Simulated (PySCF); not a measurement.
# C4H8Si: core binding energies at several levels of theory, part 2 of 3

PySCF 2.14.0. Atoms count from 0.

### Step 6. X-ray photoelectron lines: PBE, X2C

The job: settings as JSON, then the geometry in Å.

```
{"job": {"kind": "xps", "xc": "PBE"}, "charge": 0, "multiplicity": 1}
C      2.759765     0.695946    -0.230686
C      1.482275     0.100590     0.128069
C      0.422461    -0.404234     0.434913
C     -0.874599    -0.959120     0.777365
Si    -2.277577     0.227182     0.297237
H      3.209758     1.216735     0.629250
H      2.645886     1.431152    -1.043045
H      3.476604    -0.068374    -0.569531
H     -1.040371    -1.921677     0.262797
H     -0.944386    -1.165547     1.859548
H     -3.594998    -0.369100     0.682209
H     -2.104258     1.528269     1.007950
H     -2.260727     0.461739    -1.176683
```

Method: delta-SCF UKS PBE, pcX-2 on the ionised atom, pcseg-1 elsewhere, spin-free X2C.

What it wrote:

```text
ground state, core basis on atom 0 (C), 145 functions
  cycle   1  E = -446.81556013  |g| = 4.76e-01
  cycle   2  E = -446.76423160  |g| = 6.27e-01
  cycle   3  E = -446.88070542  |g| = 6.40e-02
  cycle   4  E = -446.88152828  |g| = 4.29e-02
  cycle   5  E = -446.88189614  |g| = 1.91e-02
  cycle   6  E = -446.88198676  |g| = 4.88e-03
  cycle   7  E = -446.88199307  |g| = 4.87e-04
  E(ground) = -446.88184276 Eh
hole in C 1s of atom 0
  cycle   1  E = -435.65679414  |g| = 1.52e+00
  cycle   2  E = -434.14513010  |g| = 2.24e+00
  cycle   3  E = -435.82213437  |g| = 8.27e-01
  cycle   4  E = -435.95550385  |g| = 6.87e-01
  cycle   5  E = -436.20245321  |g| = 6.95e-02
  cycle   6  E = -436.20469504  |g| = 2.59e-02
  cycle   7  E = -436.20511959  |g| = 8.31e-03
  cycle   8  E = -436.20515713  |g| = 2.29e-03
  cycle   9  E = -436.20515940  |g| = 6.85e-04
  cycle  10  E = -436.20515974  |g| = 3.69e-04
  E(ion) = -436.20494153 Eh   <S^2> = 0.7600   hole on atom = 1.000   binding energy = 290.533 eV
ground state, core basis on atom 1 (C), 145 functions
  cycle   1  E = -446.88698702  |g| = 7.46e-02
  cycle   2  E = -446.88648217  |g| = 4.92e-02
  cycle   3  E = -446.88525559  |g| = 8.51e-02
  cycle   4  E = -446.88704672  |g| = 1.22e-02
  cycle   5  E = -446.88708722  |g| = 5.33e-04
  cycle   6  E = -446.88708684  |g| = 1.21e-04
  E(ground) = -446.88689746 Eh
hole in C 1s of atom 1
  cycle   1  E = -435.69055405  |g| = 1.53e+00
  cycle   2  E = -433.84381070  |g| = 2.38e+00
  cycle   3  E = -436.07487919  |g| = 5.99e-01
  cycle   4  E = -436.14722782  |g| = 4.65e-01
  cycle   5  E = -436.24463038  |g| = 1.83e-01
  cycle   6  E = -436.26202945  |g| = 5.79e-02
  cycle   7  E = -436.26358642  |g| = 7.53e-03
  cycle   8  E = -436.26362389  |g| = 2.61e-03
  cycle   9  E = -436.26363072  |g| = 9.85e-04
  cycle  10  E = -436.26363314  |g| = 4.59e-04
  E(ion) = -436.26338597 Eh   <S^2> = 0.7768   hole on atom = 1.000   binding energy = 289.080 eV
ground state, core basis on atom 2 (C), 145 functions
  cycle   1  E = -446.88690724  |g| = 7.80e-02
  cycle   2  E = -446.88480567  |g| = 9.61e-02
  cycle   3  E = -446.88547952  |g| = 8.06e-02
  cycle   4  E = -446.88712070  |g| = 6.90e-03
  cycle   5  E = -446.88713566  |g| = 5.00e-04
  E(ground) = -446.88695407 Eh
hole in C 1s of atom 2
  cycle   1  E = -435.68852839  |g| = 1.53e+00
  cycle   2  E = -434.05371060  |g| = 2.32e+00
  cycle   3  E = -435.97763729  |g| = 7.62e-01
  cycle   4  E = -436.10069307  |g| = 5.40e-01
  cycle   5  E = -436.24169214  |g| = 1.74e-01
  cycle   6  E = -436.25866829  |g| = 3.17e-02
  cycle   7  E = -436.25911027  |g| = 1.26e-02
  cycle   8  E = -436.25919762  |g| = 2.12e-03
  cycle   9  E = -436.25920384  |g| = 1.10e-03
  cycle  10  E = -436.25920508  |g| = 3.31e-04
  E(ion) = -436.25895147 Eh   <S^2> = 0.7773   hole on atom = 1.000   binding energy = 289.203 eV
ground state, core basis on atom 3 (C), 145 functions
  cycle   1  E = -446.88288220  |g| = 7.24e-02
  cycle   2  E = -446.88280182  |g| = 2.32e-02
  cycle   3  E = -446.88267599  |g| = 3.26e-02
  cycle   4  E = -446.88290683  |g| = 1.08e-02
  cycle   5  E = -446.88293545  |g| = 5.43e-04
  cycle   6  E = -446.88293392  |g| = 1.59e-04
  E(ground) = -446.88275752 Eh
hole in C 1s of atom 3
  cycle   1  E = -435.65503552  |g| = 1.53e+00
  cycle   2  E = -434.40007180  |g| = 2.15e+00
  cycle   3  E = -435.92234098  |g| = 7.64e-01
  cycle   4  E = -436.01168328  |g| = 6.31e-01
  cycle   5  E = -436.21946699  |g| = 8.36e-02
  cycle   6  E = -436.22224203  |g| = 3.14e-02
  cycle   7  E = -436.22283172  |g| = 5.24e-03
  cycle   8  E = -436.22284563  |g| = 1.91e-03
  cycle   9  E = -436.22284653  |g| = 4.82e-04
  E(ion) = -436.22270190 Eh   <S^2> = 0.7604   hole on atom = 1.000   binding energy = 290.075 eV
ground state, core basis on atom 4 (Si), 156 functions
  cycle   1  E = -446.94873403  |g| = 2.67e-01
  cycle   2  E = -446.94870272  |g| = 4.52e-02
  cycle   3  E = -446.94833601  |g| = 5.27e-02
  cycle   4  E = -446.94867608  |g| = 3.34e-02
  cycle   5  E = -446.94895352  |g| = 5.05e-03
  cycle   6  E = -446.94896165  |g| = 6.25e-04
  cycle   7  E = -446.94896058  |g| = 1.23e-04
  E(ground) = -446.94875823 Eh
hole in Si 1s of atom 4
  cycle   1  E = -378.12800384  |g| = 4.42e+00
  cycle   2  E = -375.90204323  |g| = 2.97e+00
  cycle   3  E = -365.39565676  |g| = 3.42e+00
  cycle   4  E = -379.04690459  |g| = 5.27e-01
  cycle   5  E = -378.95602512  |g| = 7.11e-01
  cycle   6  E = -379.15688782  |g| = 3.34e-01
  cycle   7  E = -379.21620403  |g| = 3.60e-02
  cycle   8  E = -379.21684858  |g| = 1.22e-02
  cycle   9  E = -379.21692072  |g| = 4.37e-03
  cycle  10  E = -379.21693104  |g| = 8.00e-04
  cycle  11  E = -379.21693167  |g| = 2.03e-04
  E(ion) = -379.21678549 Eh   <S^2> = 0.7515   hole on atom = 1.000   binding energy = 1843.081 eV
hole in Si 2p of atom 4
  cycle   1  E = -442.71396893  |g| = 1.23e+00
  cycle   2  E = -441.21681229  |g| = 1.79e+00
  cycle   3  E = -442.74272738  |g| = 6.82e-01
  cycle   4  E = -442.99036604  |g| = 3.29e-01
  cycle   5  E = -442.98394730  |g| = 3.43e-01
  cycle   6  E = -443.04376469  |g| = 5.80e-02
  cycle   7  E = -443.04586036  |g| = 1.13e-02
  cycle   8  E = -443.04592356  |g| = 4.34e-03
  cycle   9  E = -443.04593178  |g| = 1.31e-03
  cycle  10  E = -443.04593370  |g| = 4.20e-04
  E(ion) = -443.04579852 Eh   <S^2> = 0.7520   hole on atom = 1.002   binding energy = 106.205 eV
  2p3/2 = 105.990 eV   2p1/2 = 106.613 eV
```

It took 22 s on 1 thread of Arm Neoverse V2, shared host; peak memory 0.53 GiB.

The holes in one table. −ε is the ground-state orbital energy:

```tsv
hole	stands for	environment	ΔSCF (eV; 2p as the shell's mean)	−ε (eV)	⟨S²⟩
C1s on C0	C0	propargylic methyl carbon	290.53	269.6	0.760
C1s on C1	C1	alkyne carbon	289.08	268.8	0.777
C1s on C2	C2	alkyne carbon	289.20	268.8	0.777
C1s on C3	C3	propargylic sp3 CH2 bonded to Si	290.07	269.6	0.760
Si1s on Si4	Si4	silicon bonded to C, 3 H	1843.08	1783.4	0.752
Si2p on Si4	Si4	silicon bonded to C, 3 H	106.20	94.0	0.752
```

With the spin-orbit splitting: Si4 2p3/2 105.99, 2p1/2 106.61 eV. The table gives each 2p level as the mean over the whole 2p shell (two parts 2p3/2, one part 2p1/2), which differs a little from the single hole in the log.

### Step 7. Core-electron binding energies: HF, X2C

Same as in step 6 but for these lines:

```diff
@@ -1,2 +1,2 @@
-{"job": {"kind": "xps", "xc": "PBE"}, "charge": 0, "multiplicity": 1}
+{"job": {"kind": "xps", "xc": "HF"}, "charge": 0, "multiplicity": 1}
 C      2.759765     0.695946    -0.230686
```

Method: delta-SCF UKS HF, pcX-2 on the ionised atom, pcseg-1 elsewhere, spin-free X2C.

What it wrote:

```text
ground state, core basis on atom 0 (C), 145 functions
  cycle   1  E = -445.50465749  |g| = 3.85e-01
  cycle   2  E = -445.56235390  |g| = 1.31e-01
  cycle   3  E = -445.56762422  |g| = 5.03e-02
  cycle   4  E = -445.56846660  |g| = 1.20e-02
  cycle   5  E = -445.56850464  |g| = 4.26e-03
  cycle   6  E = -445.56851108  |g| = 8.02e-04
  cycle   7  E = -445.56851146  |g| = 2.24e-04
  E(ground) = -445.56851146 Eh
hole in C 1s of atom 0
  cycle   1  E = -434.31584832  |g| = 1.49e+00
  cycle   2  E = -434.67316170  |g| = 7.34e-01
  cycle   3  E = -434.85060629  |g| = 1.36e-01
  cycle   4  E = -434.85778627  |g| = 5.75e-02
  cycle   5  E = -434.85950010  |g| = 1.67e-02
  cycle   6  E = -434.85996373  |g| = 9.80e-03
  cycle   7  E = -434.86020832  |g| = 4.34e-03
  cycle   8  E = -434.86026559  |g| = 2.64e-03
  cycle   9  E = -434.86029176  |g| = 2.34e-03
  cycle  10  E = -434.86032386  |g| = 2.07e-03
  cycle  11  E = -434.86039950  |g| = 1.22e-03
  cycle  12  E = -434.86042881  |g| = 3.63e-04
  cycle  13  E = -434.86042977  |g| = 1.49e-04
  E(ion) = -434.86042977 Eh   <S^2> = 0.8021   hole on atom = 1.000   binding energy = 291.382 eV
ground state, core basis on atom 1 (C), 145 functions
  cycle   1  E = -445.57518175  |g| = 3.06e-02
  cycle   2  E = -445.57529013  |g| = 4.70e-03
  cycle   3  E = -445.57529560  |g| = 2.39e-03
  cycle   4  E = -445.57529689  |g| = 5.24e-04
  cycle   5  E = -445.57529698  |g| = 2.55e-04
  E(ground) = -445.57529698 Eh
hole in C 1s of atom 1
  cycle   1  E = -434.34992242  |g| = 1.50e+00
  cycle   2  E = -434.57797281  |g| = 9.88e-01
  cycle   3  E = -434.90142379  |g| = 2.11e-01
  cycle   4  E = -434.92056684  |g| = 5.88e-02
  cycle   5  E = -434.92301912  |g| = 2.67e-02
  cycle   6  E = -434.92499009  |g| = 2.33e-02
  cycle   7  E = -434.92794814  |g| = 1.97e-02
  cycle   8  E = -434.93194740  |g| = 1.15e-02
  cycle   9  E = -434.93236660  |g| = 2.09e-03
  cycle  10  E = -434.93237137  |g| = 1.24e-03
  cycle  11  E = -434.93237479  |g| = 6.46e-04
  cycle  12  E = -434.93237545  |g| = 3.40e-04
  E(ion) = -434.93237545 Eh   <S^2> = 1.1222   hole on atom = 1.000   binding energy = 289.609 eV
ground state, core basis on atom 2 (C), 145 functions
  cycle   1  E = -445.57517244  |g| = 2.80e-02
  cycle   2  E = -445.57524607  |g| = 1.17e-02
  cycle   3  E = -445.57527248  |g| = 5.75e-03
  cycle   4  E = -445.57528028  |g| = 3.43e-04
  E(ground) = -445.57528028 Eh
hole in C 1s of atom 2
  cycle   1  E = -434.34742258  |g| = 1.50e+00
  cycle   2  E = -434.56686263  |g| = 9.94e-01
  cycle   3  E = -434.89501456  |g| = 2.17e-01
  cycle   4  E = -434.91488550  |g| = 5.82e-02
  cycle   5  E = -434.91732874  |g| = 2.70e-02
  cycle   6  E = -434.91926753  |g| = 2.42e-02
  cycle   7  E = -434.92222649  |g| = 2.10e-02
  cycle   8  E = -434.92728396  |g| = 1.28e-02
  cycle   9  E = -434.92768427  |g| = 3.18e-03
  cycle  10  E = -434.92771918  |g| = 1.12e-03
  cycle  11  E = -434.92771915  |g| = 8.36e-04
  cycle  12  E = -434.92772088  |g| = 5.27e-04
  cycle  13  E = -434.92772214  |g| = 1.02e-04
  E(ion) = -434.92772214 Eh   <S^2> = 1.1593   hole on atom = 1.000   binding energy = 289.735 eV
ground state, core basis on atom 3 (C), 145 functions
  cycle   1  E = -445.57092301  |g| = 2.71e-02
  cycle   2  E = -445.57100527  |g| = 4.74e-03
  cycle   3  E = -445.57101126  |g| = 2.38e-03
  cycle   4  E = -445.57101263  |g| = 5.44e-04
  cycle   5  E = -445.57101276  |g| = 3.29e-04
  E(ground) = -445.57101276 Eh
hole in C 1s of atom 3
  cycle   1  E = -434.32301518  |g| = 1.50e+00
  cycle   2  E = -434.65916893  |g| = 7.99e-01
  cycle   3  E = -434.87563427  |g| = 1.47e-01
  cycle   4  E = -434.88407778  |g| = 5.85e-02
  cycle   5  E = -434.88587155  |g| = 1.66e-02
  cycle   6  E = -434.88629449  |g| = 9.44e-03
  cycle   7  E = -434.88650894  |g| = 4.23e-03
  cycle   8  E = -434.88656077  |g| = 2.34e-03
  cycle   9  E = -434.88658072  |g| = 2.03e-03
  cycle  10  E = -434.88660511  |g| = 1.79e-03
  cycle  11  E = -434.88665099  |g| = 1.25e-03
  cycle  12  E = -434.88668342  |g| = 5.04e-04
  cycle  13  E = -434.88668630  |g| = 2.40e-04
  E(ion) = -434.88668630 Eh   <S^2> = 0.7968   hole on atom = 1.000   binding energy = 290.735 eV
ground state, core basis on atom 4 (Si), 156 functions
  cycle   1  E = -445.63644067  |g| = 7.25e-02
  cycle   2  E = -445.63662835  |g| = 8.37e-03
  cycle   3  E = -445.63663960  |g| = 4.34e-03
  cycle   4  E = -445.63664429  |g| = 1.30e-03
  cycle   5  E = -445.63664481  |g| = 3.29e-04
  E(ground) = -445.63664481 Eh
hole in Si 1s of atom 4
  cycle   1  E = -376.69637824  |g| = 4.32e+00
  cycle   2  E = -377.64898376  |g| = 1.01e+00
  cycle   3  E = -377.74619108  |g| = 8.37e-02
  cycle   4  E = -377.74811392  |g| = 2.77e-02
  cycle   5  E = -377.74847438  |g| = 9.59e-03
  cycle   6  E = -377.74854659  |g| = 3.83e-03
  cycle   7  E = -377.74857186  |g| = 1.98e-03
  cycle   8  E = -377.74858376  |g| = 9.62e-04
  cycle   9  E = -377.74858689  |g| = 4.79e-04
  E(ion) = -377.74858689 Eh   <S^2> = 0.7551   hole on atom = 1.000   binding energy = 1847.328 eV
hole in Si 2p of atom 4
  cycle   1  E = -441.40796240  |g| = 1.20e+00
  cycle   2  E = -441.69936784  |g| = 3.95e-01
  cycle   3  E = -441.72729977  |g| = 3.64e-02
  cycle   4  E = -441.72794111  |g| = 2.42e-02
  cycle   5  E = -441.72827643  |g| = 7.98e-03
  cycle   6  E = -441.72837484  |g| = 4.25e-03
  cycle   7  E = -441.72841974  |g| = 1.92e-03
  cycle   8  E = -441.72843052  |g| = 7.22e-04
  cycle   9  E = -441.72843181  |g| = 2.66e-04
  E(ion) = -441.72843181 Eh   <S^2> = 0.7614   hole on atom = 1.002   binding energy = 106.348 eV
  2p3/2 = 106.147 eV   2p1/2 = 106.741 eV
```

Wall time 26 s (1 thread of Arm Neoverse V2, shared host); peak memory 0.56 GiB.

The holes in one table. −ε is the ground-state orbital energy:

```tsv
hole	stands for	environment	ΔSCF (eV; 2p as the shell's mean)	−ε (eV)	⟨S²⟩
C1s on C0	C0	propargylic methyl carbon	291.38	306.2	0.802
C1s on C1	C1	alkyne carbon	289.61 (doubtful)	305.5	1.122
C1s on C2	C2	alkyne carbon	289.73 (doubtful)	305.5	1.159
C1s on C3	C3	propargylic sp3 CH2 bonded to Si	290.74	306.1	0.797
Si1s on Si4	Si4	silicon bonded to C, 3 H	1847.33	1876.0	0.755
Si2p on Si4	Si4	silicon bonded to C, 3 H	106.34	115.1	0.761
```

Doubtful: the ion did not converge, its hole moved, or its ⟨S²⟩ is well above 0.75.

With the spin-orbit splitting: Si4 2p3/2 106.15, 2p1/2 106.74 eV. The table gives each 2p level as the mean over the whole 2p shell (two parts 2p3/2, one part 2p1/2), which differs a little from the single hole in the log.

### Step 8. Core holes by ΔSCF: SCAN, X2C

Same as in step 7 but for these lines:

```diff
@@ -1,2 +1,2 @@
-{"job": {"kind": "xps", "xc": "HF"}, "charge": 0, "multiplicity": 1}
+{"job": {"kind": "xps", "basis": "pcX-1"}, "charge": 0, "multiplicity": 1}
 C      2.759765     0.695946    -0.230686
```

With the program's defaults for keys left out, this is: delta-SCF UKS SCAN, pcX-1 on the ionised atom, pcseg-1 elsewhere, spin-free X2C.

What it wrote:

```text
ground state, core basis on atom 0 (C), 124 functions
  cycle   1  E = -447.08225793  |g| = 4.42e-01
  cycle   2  E = -447.06562254  |g| = 4.91e-01
  cycle   3  E = -447.13861945  |g| = 4.53e-02
  cycle   4  E = -447.13905467  |g| = 2.93e-02
  cycle   5  E = -447.13921005  |g| = 1.70e-02
  cycle   6  E = -447.13928444  |g| = 2.53e-03
  cycle   7  E = -447.13928528  |g| = 6.97e-04
  cycle   8  E = -447.13928558  |g| = 1.21e-04
  E(ground) = -447.17716566 Eh
hole in C 1s of atom 0
  cycle   1  E = -435.87847819  |g| = 1.50e+00
  cycle   2  E = -435.24486614  |g| = 1.74e+00
  cycle   3  E = -436.21330295  |g| = 6.49e-01
  cycle   4  E = -436.30974766  |g| = 4.72e-01
  cycle   5  E = -436.42788515  |g| = 5.22e-02
  cycle   6  E = -436.42898953  |g| = 2.15e-02
  cycle   7  E = -436.42928348  |g| = 5.20e-03
  cycle   8  E = -436.42931807  |g| = 2.98e-03
  cycle   9  E = -436.42933212  |g| = 2.12e-03
  cycle  10  E = -436.42934372  |g| = 1.32e-03
  cycle  11  E = -436.42935314  |g| = 9.09e-04
  cycle  12  E = -436.42935778  |g| = 5.24e-04
  cycle  13  E = -436.42936071  |g| = 1.85e-04
  E(ion) = -436.46681023 Eh   <S^2> = 0.7715   hole on atom = 1.000   binding energy = 291.444 eV
ground state, core basis on atom 1 (C), 124 functions
  cycle   1  E = -447.14029765  |g| = 4.68e-02
  cycle   2  E = -447.13899089  |g| = 8.54e-02
  cycle   3  E = -447.14062137  |g| = 2.63e-02
  cycle   4  E = -447.14080268  |g| = 3.30e-03
  cycle   5  E = -447.14080348  |g| = 6.89e-04
  cycle   6  E = -447.14080361  |g| = 1.31e-04
  E(ground) = -447.17952378 Eh
hole in C 1s of atom 1
  cycle   1  E = -435.91083439  |g| = 1.51e+00
  cycle   2  E = -434.68541499  |g| = 2.05e+00
  cycle   3  E = -436.25212210  |g| = 6.85e-01
  cycle   4  E = -436.39539777  |g| = 4.09e-01
  cycle   5  E = -436.47549456  |g| = 1.40e-01
  cycle   6  E = -436.48679283  |g| = 4.15e-02
  cycle   7  E = -436.48778120  |g| = 1.10e-02
  cycle   8  E = -436.48805690  |g| = 6.90e-03
  cycle   9  E = -436.48823322  |g| = 4.17e-03
  cycle  10  E = -436.48827375  |g| = 1.61e-03
  cycle  11  E = -436.48827810  |g| = 6.71e-04
  cycle  12  E = -436.48827810  |g| = 2.24e-04
  E(ion) = -436.52560817 Eh   <S^2> = 0.8309   hole on atom = 1.000   binding energy = 289.908 eV
ground state, core basis on atom 2 (C), 124 functions
  cycle   1  E = -447.13982206  |g| = 6.55e-02
  cycle   2  E = -447.13261360  |g| = 1.78e-01
  cycle   3  E = -447.14082187  |g| = 9.11e-03
  cycle   4  E = -447.14084012  |g| = 4.03e-03
  cycle   5  E = -447.14084315  |g| = 4.63e-04
  E(ground) = -447.17955271 Eh
hole in C 1s of atom 2
  cycle   1  E = -435.90878265  |g| = 1.51e+00
  cycle   2  E = -434.75845409  |g| = 2.02e+00
  cycle   3  E = -436.20139039  |g| = 7.62e-01
  cycle   4  E = -436.38648869  |g| = 4.15e-01
  cycle   5  E = -436.47392602  |g| = 1.20e-01
  cycle   6  E = -436.48238247  |g| = 2.66e-02
  cycle   7  E = -436.48293119  |g| = 1.08e-02
  cycle   8  E = -436.48320683  |g| = 6.94e-03
  cycle   9  E = -436.48339811  |g| = 3.58e-03
  cycle  10  E = -436.48343224  |g| = 2.14e-03
  cycle  11  E = -436.48343614  |g| = 7.56e-04
  cycle  12  E = -436.48343639  |g| = 2.95e-04
  E(ion) = -436.52080932 Eh   <S^2> = 0.8362   hole on atom = 1.000   binding energy = 290.039 eV
ground state, core basis on atom 3 (C), 124 functions
  cycle   1  E = -447.13856239  |g| = 4.57e-02
  cycle   2  E = -447.13699434  |g| = 8.91e-02
  cycle   3  E = -447.13889157  |g| = 2.39e-02
  cycle   4  E = -447.13903386  |g| = 4.23e-03
  cycle   5  E = -447.13903987  |g| = 6.48e-04
  cycle   6  E = -447.13903990  |g| = 1.45e-04
  E(ground) = -447.17713883 Eh
hole in C 1s of atom 3
  cycle   1  E = -435.87692479  |g| = 1.51e+00
  cycle   2  E = -435.04056556  |g| = 1.87e+00
  cycle   3  E = -436.22202670  |g| = 6.63e-01
  cycle   4  E = -436.31708952  |g| = 4.92e-01
  cycle   5  E = -436.44556056  |g| = 6.41e-02
  cycle   6  E = -436.44722837  |g| = 2.29e-02
  cycle   7  E = -436.44755187  |g| = 5.05e-03
  cycle   8  E = -436.44758208  |g| = 2.67e-03
  cycle   9  E = -436.44759357  |g| = 1.82e-03
  cycle  10  E = -436.44760292  |g| = 1.13e-03
  cycle  11  E = -436.44760903  |g| = 7.49e-04
  cycle  12  E = -436.44761205  |g| = 4.18e-04
  E(ion) = -436.48479169 Eh   <S^2> = 0.7704   hole on atom = 1.000   binding energy = 290.954 eV
ground state, core basis on atom 4 (Si), 136 functions
  cycle   1  E = -447.23545231  |g| = 1.83e-01
  cycle   2  E = -447.23515867  |g| = 5.41e-02
  cycle   3  E = -447.23393190  |g| = 8.31e-02
  cycle   4  E = -447.23563018  |g| = 2.64e-02
  cycle   5  E = -447.23580230  |g| = 4.65e-03
  cycle   6  E = -447.23580966  |g| = 2.07e-04
  E(ground) = -447.23183855 Eh
hole in Si 1s of atom 4
  cycle   1  E = -378.31233520  |g| = 4.35e+00
  cycle   2  E = -378.12572857  |g| = 2.20e+00
  cycle   3  E = -378.63887288  |g| = 1.07e+00
  cycle   4  E = -379.17596118  |g| = 5.84e-01
  cycle   5  E = -379.28711914  |g| = 3.89e-01
  cycle   6  E = -379.36931742  |g| = 5.11e-02
  cycle   7  E = -379.37062771  |g| = 2.02e-02
  cycle   8  E = -379.37087205  |g| = 4.38e-03
  cycle   9  E = -379.37088212  |g| = 1.77e-03
  cycle  10  E = -379.37088343  |g| = 6.29e-04
  cycle  11  E = -379.37088371  |g| = 2.55e-04
  E(ion) = -379.37546080 Eh   <S^2> = 0.7524   hole on atom = 1.000   binding energy = 1846.466 eV
hole in Si 2p of atom 4
  cycle   1  E = -442.96757279  |g| = 1.23e+00
  cycle   2  E = -442.73977083  |g| = 1.12e+00
  cycle   3  E = -443.17903951  |g| = 4.28e-01
  cycle   4  E = -443.25280361  |g| = 2.68e-01
  cycle   5  E = -443.28552222  |g| = 9.46e-02
  cycle   6  E = -443.29047391  |g| = 1.98e-02
  cycle   7  E = -443.29072198  |g| = 3.79e-03
  cycle   8  E = -443.29073036  |g| = 1.41e-03
  cycle   9  E = -443.29073191  |g| = 5.68e-04
  cycle  10  E = -443.29073205  |g| = 3.23e-04
  E(ion) = -443.29878786 Eh   <S^2> = 0.7525   hole on atom = 1.002   binding energy = 107.024 eV
  2p3/2 = 106.809 eV   2p1/2 = 107.430 eV
```

Run time: 30 s. Hardware: 1 thread of Arm Neoverse V2, shared host; peak memory 0.47 GiB.

Binding energies by hole, beside the orbital energy of the ground state; the difference holds orbital relaxation and, for a density functional, its self-interaction error:

```tsv
hole	stands for	environment	ΔSCF (eV; 2p as the shell's mean)	−ε (eV)	⟨S²⟩
C1s on C0	C0	propargylic methyl carbon	291.44	274.1	0.771
C1s on C1	C1	alkyne carbon	289.91	273.2	0.831
C1s on C2	C2	alkyne carbon	290.04	273.3	0.836
C1s on C3	C3	propargylic sp3 CH2 bonded to Si	290.95	274.1	0.770
Si1s on Si4	Si4	silicon bonded to C, 3 H	1846.47	1793.3	0.752
Si2p on Si4	Si4	silicon bonded to C, 3 H	107.02	96.2	0.752
```

With the spin-orbit splitting: Si4 2p3/2 106.81, 2p1/2 107.43 eV. The table gives each 2p level as the mean over the whole 2p shell (two parts 2p3/2, one part 2p1/2), which differs a little from the single hole in the log.

[end of part 2 of 3]
